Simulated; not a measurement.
# CH5BN2 (SMILES B1NCN1), step by step

Wanted: a series of 67 runs (B3LYP/def2-SVP, UB3LYP/def2-SVP, PBE/def2-SVP, UPBE/def2-SVP, HF/def2-SVP, UHF/def2-SVP, MP2/def2-SVP, UMP2/def2-SVP, and more) of CH5BN2 and its partners. 

The results are computed with an electronic-structure code.

## 1. Starting point

CH5BN2: 9 atoms, total charge 0, spin state singlet. As SMILES, `B1NCN1`. The shape is that of a PBE0-D4/def2-TZVP optimisation. The run starts from this shape.

Bond lengths: B1–N2 1.430 Å, N2–C3 1.458 Å, B1–N4 1.430 Å, C3–N4 1.458 Å, B1–H5 1.191 Å, N2–H6 1.003 Å, C3–H7 1.097 Å, C3–H8 1.097 Å, N4–H9 1.003 Å. Some angles: B1–N2–C3 88.7°, N2–B1–N4 92.5°, N2–C3–N4 90.2°, B1–N4–C3 88.7°, B1–N2–H6 135.4°, C3–N2–H6 124.3°, N2–B1–H5 133.7°, N4–B1–H5 133.8°, N2–C3–H7 113.7°, N2–C3–H8 114.4°.

## 2. A structure relaxation at B3LYP/def2-SVP (paw set gaussian, start density atoms) (run 1)

job.yaml reads:

```yaml
crystal:
  periodic: [false, false, false]
  atoms:
    - {symbol: B, position_ang: [-0.538100, 0.903800, -0.424200]}
    - {symbol: "N", position_ang: [0.763900, 0.350100, -0.630900]}
    - {symbol: C, position_ang: [0.430100, -0.702400, 0.322000]}
    - {symbol: "N", position_ang: [-0.891500, -0.116200, 0.513500]}
    - {symbol: H, position_ang: [-1.109600, 1.851900, -0.864600]}
    - {symbol: H, position_ang: [1.686500, 0.722000, -0.761500]}
    - {symbol: H, position_ang: [0.420000, -1.707100, -0.117100]}
    - {symbol: H, position_ang: [1.046900, -0.704100, 1.228600]}
    - {symbol: H, position_ang: [-1.719800, -0.644400, 0.717000]}
basis:
  gaussian:
    orbitals: def2-SVP
hamiltonian:
  xc: {name: B3LYP}
relax: {}
```

Started as:

```console
$ dft run job.yaml --threads 1 --pin off --max-ram 3480MiB --events-out events.jsonl --progress --plain --runs-dir runs
```

What it wrote, shortened:

```text
Warning: RAYON_NUM_THREADS=1 ignored (pool sized by the plan → 1); use --threads N
[...]
Functional definition: B3LYP
  name "B3LYP"
[...]
929 factors; integrals over basis functions are off by at most 3.1e-4 eV
[...]
mean field -4771.92510432 eV, -175.3650130569 hartree, gradient 5.4e-5 eV, S^2 0.000000; 0 other end points of the search recorded, 0 dependent functions left out
[...]
reference -4771.92532632 eV, -175.3650212151 hartree; 15, 15 occupied and 66, 66 virtual orbitals, 929 factors
relax step   1: F+E_penalty+E_count = -4771.92510432 eV  Δ(F+E_penalty+E_count) = +0.000e0 eV  max|allowed force component| = 3.548e-1 eV/Å  Δτ_max = 0.0000 Å  (23 SCF iters, accepted)
[...]
relax step   2: F+E_penalty+E_count = -4771.93705751 eV  Δ(F+E_penalty+E_count) = -1.195e-2 eV  max|allowed force component| = 1.056e-1 eV/Å  Δτ_max = 0.0116 Å  (25 SCF iters, accepted)
[...]
relax step   3: F+E_penalty+E_count = -4771.93824387 eV  Δ(F+E_penalty+E_count) = -1.186e-3 eV  max|allowed force component| = 8.670e-3 eV/Å  Δτ_max = 0.0057 Å  (21 SCF iters, accepted)
929 factors; integrals over basis functions are off by at most 3.3e-4 eV
[...]
mean field -4771.93824387 eV, -175.3654959262 hartree, gradient 2.6e-5 eV, S^2 0.000000; 1 other end points of the search recorded, 0 dependent functions left out
[...]
reference -4771.93846701 eV, -175.3655041266 hartree; 15, 15 occupied and 66, 66 virtual orbitals, 929 factors
Total energy: -4771.93846701 eV, -175.3655041266 hartree
Atom 0 at    -0.541050     0.908744    -0.426438 Å, force    -0.004058     0.006044    -0.003367 eV/Å
Atom 1 at     0.768323     0.355245    -0.632159 Å, force     0.001993     0.008670     0.004220 eV/Å
Atom 2 at     0.431238    -0.704264     0.322859 Å, force     0.003502    -0.006128     0.002166 eV/Å
Atom 3 at    -0.898298    -0.117422     0.512956 Å, force    -0.006266    -0.000909    -0.006797 eV/Å
Atom 4 at    -1.117580     1.865164    -0.870737 Å, force     0.001670    -0.002616     0.001329 eV/Å
Atom 5 at     1.698104     0.728451    -0.769435 Å, force     0.002493    -0.005385    -0.003091 eV/Å
Atom 6 at     0.425132    -1.721866    -0.114342 Å, force     0.000869     0.001765    -0.000337 eV/Å
Atom 7 at     1.056355    -0.713505     1.237102 Å, force    -0.002056     0.000144    -0.000475 eV/Å
Atom 8 at    -1.733824    -0.646947     0.722994 Å, force     0.001852    -0.001583     0.006352 eV/Å
Dipole moment:     0.152127    -0.252381     0.117330 e Å
```

Run time: 12 s. Hardware: 1 thread of Arm Neoverse V1, shared host; peak memory 0.15 GiB.

Step by step:

```
step  energy from the first frame kept (eV)  largest force (eV/Å)
   1                                 0.0000                0.3879
   2                                -0.0120                0.1088
   3                                -0.0131                0.0098
```

After the run. Bond lengths: B1–N2 1.436 Å, N2–C3 1.466 Å, B1–N4 1.436 Å, C3–N4 1.466 Å, B1–H5 1.202 Å, N2–H6 1.011 Å, C3–H7 1.108 Å, C3–H8 1.108 Å, N4–H9 1.011 Å. Some angles: B1–N2–C3 88.6°, N2–B1–N4 92.6°, N2–C3–N4 90.2°, B1–N4–C3 88.6°, B1–N2–H6 135.7°, C3–N2–H6 124.5°, N2–B1–H5 133.7°, N4–B1–H5 133.7°, N2–C3–H7 114.1°, N2–C3–H8 114.5°.

## 3. The doublet cation: a geometry optimisation at UB3LYP/def2-SVP (paw set gaussian, start density atoms) (run 2)

run.yaml reads:

```yaml
crystal:
  periodic: [false, false, false]
  atoms:
    - {symbol: B, position_ang: [-0.538100, 0.903800, -0.424200]}
    - {symbol: "N", position_ang: [0.763900, 0.350100, -0.630900]}
    - {symbol: C, position_ang: [0.430100, -0.702400, 0.322000]}
    - {symbol: "N", position_ang: [-0.891500, -0.116200, 0.513500]}
    - {symbol: H, position_ang: [-1.109600, 1.851900, -0.864600]}
    - {symbol: H, position_ang: [1.686500, 0.722000, -0.761500]}
    - {symbol: H, position_ang: [0.420000, -1.707100, -0.117100]}
    - {symbol: H, position_ang: [1.046900, -0.704100, 1.228600]}
    - {symbol: H, position_ang: [-1.719800, -0.644400, 0.717000]}
basis:
  gaussian: {orbitals: def2-SVP}
total_charge: 1
magnetization: {spin_polarized: true, initial_magnetization: 1}
hamiltonian: {xc: {name: B3LYP}}
relax: {}
```

Started as:

```console
$ dft run run.yaml --threads 1 --pin off --max-ram 3480MiB --events-out events.jsonl --progress --plain --runs-dir runs
```

What it wrote, shortened:

```text
Warning: RAYON_NUM_THREADS=1 ignored (pool sized by the plan → 1); use --threads N
[...]
[... 2 set-up lines as earlier in the session ...]
[...]
929 factors; integrals over basis functions are off by at most 3.1e-4 eV
[...]
mean field -4762.76718976 eV, -175.0284659041 hartree, gradient 2.5e-5 eV, S^2 0.774563; 2 other end points of the search recorded, 0 dependent functions left out
[...]
reference -4762.76740427 eV, -175.0284737874 hartree; 15, 14 occupied and 66, 67 virtual orbitals, 929 factors
relax step   1: F+E_penalty+E_count = -4762.76718976 eV  Δ(F+E_penalty+E_count) = +0.000e0 eV  max|allowed force component| = 1.858e0 eV/Å  Δτ_max = 0.0000 Å  (54 SCF iters, accepted)
[...]
relax step   5: F+E_penalty+E_count = -4763.28151077 eV  Δ(F+E_penalty+E_count) = -2.140e-4 eV  max|allowed force component| = 1.110e-2 eV/Å  Δτ_max = 0.0026 Å  (25 SCF iters, accepted)
[...]
reference -4763.28172770 eV, -175.0473748247 hartree; 15, 14 occupied and 66, 67 virtual orbitals, 929 factors
Total energy: -4763.28172770 eV, -175.0473748247 hartree
Atom 0 at    -0.565511     0.949224    -0.445350 Å, force     0.003454    -0.004968     0.003227 eV/Å
Atom 1 at     0.787224     0.433441    -0.495761 Å, force     0.000027     0.008693    -0.006492 eV/Å
Atom 2 at     0.455388    -0.744362     0.341446 Å, force     0.001461    -0.001035     0.002015 eV/Å
Atom 3 at    -0.919783    -0.191158     0.374703 Å, force    -0.009445     0.005309    -0.001789 eV/Å
Atom 4 at    -1.134392     1.892956    -0.883762 Å, force    -0.001058     0.001627    -0.000933 eV/Å
Atom 5 at     1.695484     0.674624    -0.901211 Å, force    -0.000364    -0.001185     0.000940 eV/Å
Atom 6 at     0.545774    -1.712449    -0.175970 Å, force     0.001134    -0.006333    -0.002244 eV/Å
Atom 7 at     0.962187    -0.766997     1.319077 Å, force     0.003309    -0.001567     0.005263 eV/Å
Atom 8 at    -1.737973    -0.581678     0.849628 Å, force     0.001481    -0.000540     0.000013 eV/Å
Dipole moment:     0.112883    -0.187282     0.086988 e Å
```

Run time: 35 s. Hardware: 1 thread of Arm Neoverse V1, shared host; peak memory 0.19 GiB.

Step by step:

```
step  energy from the first frame kept (eV)  largest force (eV/Å)
   1                                 0.0000                2.3355
   2                                -0.3669                0.9530
   3                                -0.5109                0.3081
   4                                -0.5141                0.0639
   5                                -0.5143                0.0133
   6                                -0.5143                0.0110
```

After the run. Bond lengths: B1–N2 1.449 Å, N2–C3 1.483 Å, B1–N4 1.449 Å, C3–N4 1.483 Å, B1–H5 1.186 Å, N2–H6 1.023 Å, C3–H7 1.101 Å, C3–H8 1.101 Å, N4–H9 1.023 Å. Some angles: B1–N2–C3 93.1°, N2–B1–N4 88.2°, N2–C3–N4 85.6°, B1–N4–C3 93.1°, B1–N2–H6 139.3°, C3–N2–H6 127.6°, N2–B1–H5 135.9°, N4–B1–H5 135.9°, N2–C3–H7 114.5°, N2–C3–H8 114.5°.

Runs 3 to 11 aren't shown in full; the table further down has their settings and results.

## 4. The H atom: a single-point energy at UPBE/def2-SVP (paw set gaussian, start density atoms) (run 12)

molecule.yaml reads:

```yaml
crystal:
  periodic: [false, false, false]
  atoms:
    - {symbol: H, position_ang: [-1.109600, 1.851900, -0.864600]}
basis:
  gaussian:
    orbitals: def2-SVP
magnetization:
  spin_polarized: true
  initial_magnetization: 1
hamiltonian:
  xc: pbe
```

Started as:

```console
$ dft run molecule.yaml --threads 1 --pin off --max-ram 3480MiB --events-out events.jsonl --progress --plain --runs-dir runs
```

What it wrote:

```text
Warning: RAYON_NUM_THREADS=1 ignored (pool sized by the plan → 1); use --threads N
Functional definition: PBE
  name "PBE"
  parameter kappa = 0.804
  parameter beta = 0.06672455060314922
  exchange = pbe_x(kappa = kappa, mu = beta*pi^2/3)
  correlation = pbe_c(beta = beta)
46 factors; their error is unknown
mean field evaluation 1: about -13.5666 eV, gradient 4.0e-1 eV
mean field evaluation 2: about -13.5686 eV, gradient 4.7e-2 eV
mean field evaluation 4: about -13.5684 eV, gradient 7.8e-5 eV
mean field -13.56837465 eV, -0.4986285714 hartree, gradient 7.3e-5 eV, S^2 0.750000; 0 other end points of the search recorded, 0 dependent functions left out
reference -13.56839860 eV, -0.4986294516 hartree; 1, 0 occupied and 4, 5 virtual orbitals, 46 factors
Total energy: -13.56839860 eV, -0.4986294516 hartree
```

Run time: 0.08 s. Hardware: 1 thread of Arm Neoverse V1, shared host.

Runs 13 to 68 aren't shown in full; the table further down has their settings and results.

## 5. CH4BN2: the energy at U-r2SCAN/def2-SVP (paw set gaussian, start density atoms) (run 69)

input.yaml reads:

```yaml
crystal:
  periodic: [false, false, false]
  atoms:
    - {symbol: B, position_ang: [-0.522055, 0.924247, -0.404846]}
    - {symbol: "N", position_ang: [0.796691, 0.443653, -0.526511]}
    - {symbol: C, position_ang: [0.432135, -0.688507, 0.345393]}
    - {symbol: "N", position_ang: [-0.948465, -0.205232, 0.484956]}
    - {symbol: H, position_ang: [-1.096778, 1.880471, -0.847736]}
    - {symbol: H, position_ang: [1.685016, 0.662116, -0.967295]}
    - {symbol: H, position_ang: [0.490469, -1.687035, -0.130057]}
    - {symbol: H, position_ang: [0.971188, -0.731712, 1.311895]}
basis:
  gaussian:
    orbitals: def2-SVP
magnetization:
  spin_polarized: true
  initial_magnetization: 1
hamiltonian:
  xc: {name: r2SCAN}
```

Started as:

```console
$ dft run input.yaml --threads 1 --pin off --max-ram 3480MiB --events-out events.jsonl --progress --plain --runs-dir runs
```

What it wrote:

```text
Warning: RAYON_NUM_THREADS=1 ignored (pool sized by the plan → 1); use --threads N
Functional definition: r2SCAN
  name "r2SCAN"
  parameter k0 = 0.174
  parameter k1 = 0.065
  parameter a1 = 4.9479
  exchange = r2scan_x(k0 = k0, k1 = k1, a1 = a1)
  correlation = r2scan_c
888 factors; their error is unknown
mean field evaluation 1: about -4745.3100 eV, gradient 3.4e1 eV
mean field evaluation 2: about -4738.7981 eV, gradient 5.0e1 eV
mean field evaluation 4: about -4750.4832 eV, gradient 3.8e0 eV
mean field evaluation 8: about -4750.4998 eV, gradient 2.8e-1 eV
mean field evaluation 16: about -4750.5002 eV, gradient 1.4e-4 eV
mean field -4750.50018169 eV, -174.5776616725 hartree, gradient 1.1e-5 eV, S^2 0.758302; 2 other end points of the search recorded, 0 dependent functions left out
reference -4750.50019150 eV, -174.5776620329 hartree; 15, 14 occupied and 61, 62 virtual orbitals, 888 factors
Total energy: -4750.50019150 eV, -174.5776620329 hartree
```

It took 8.1 s on 1 thread of Arm Neoverse V1, shared host; peak memory 0.18 GiB.

(Part 1 of 2 ends here.)
